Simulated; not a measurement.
# OsW2: one candidate of a structure search, part 2 of 4

The task: take a trial cell of OsW2 to zero force and stress.

DFT PBE, scalar-relativistic, plane waves, PAW. Earlier steps stand in the parts before.

## 4. Spin check on a coarse mesh

input.yaml reads:

```yaml
crystal:
  lattice:
    - [2.7810202718, 0.0, 0.0]
    - [-1.3905101359, 2.4084342038, 0.0]
    - [0.0, 0.0, 7.0343177951]
  atoms:
    - { symbol: Os, position: [0.0, 0.0, 0.0], spin: 1.0 }
    - { symbol: W, position: [0.6666666667, 0.3333333333, 0.6761842576] }
    - { symbol: W, position: [0.3333333333, 0.6666666667, 0.3238157424] }
basis:
  ecutwfc: 420
kpoints:
  mp_grid: { grid: [6, 6, 4] }
hamiltonian:
  xc: pbe
scf:
  occupations: { method: gaussian, width: 0.1 }
  lower_state_search: "off"
output:
  forces: true
  stress: true
  eigenvalues: true
  populations: true
magnetization:
  spin_polarized: true
```

On the command line:

```console
> dft run input.yaml --threads 1 --pin off --max-ram 2560MiB --backend cpu --events-out ev --progress --plain --runs-dir out
```

Log (excerpt; [...] marks lines left out):

```text
[...]
SCF converged after 14 iterations
Magnetization: -0.0000 μB (22.0000 up, 22.0000 down)
Absolute magnetization: 0.0000 μB (∫|ρ↑−ρ↓|, with the PAW one-centre terms)
Spin contamination: 0.0000 ħ² per cell (⟨S²⟩ above its minimum at these occupations)
Per-site moments (μB) at R_I (Å): [(-5.451423664691491e-7, 1.147170862113141), (-4.183748731126679e-7, 1.147170862113141), (-4.183748731745173e-7, 1.147170862113141)]
[...]
--- Stress (GPa, compression-positive) ---
        0.220738       0.000000      -0.000000
        0.000000       0.220738       0.000000
        0.000000       0.000000       0.097580
  P = ⅓ Tr σ = 0.1797 GPa (1.797 kbar)
--- Band table (eV; the first three rows and the last of 48) ---
[...]
--- Löwdin populations: 3 sites ---
  site symbol       q [e]    m [muB]
     0     Os     15.8049    -0.0000
     1      W     13.8686    -0.0000
     2      W     13.8686    -0.0000
  spilling = 0.010407 (of n_electrons = 44.000000)
```

Wall time 13 s (1 thread of Intel Xeon at 2.50GHz (Skylake/Cascade Lake), shared host); peak memory 0.37 GiB.

Per atom:

| atom | Löwdin electrons |
| --- | --- |
| Os1 | 15.80 |
| W2 | 13.87 |
| W3 | 13.87 |

The Löwdin counts miss 0.46 of the 44 electrons, which the atomic orbitals do not span, so they are no charges.

The same cell is solved with trial moments on Os. The largest site moment that stays is 0.00 μB and the cell's total 0.00 μB. The workflow keeps spin only above 0.25 μB on a site, so the next run goes without spin.

(Part 2 of 4 ends here.)
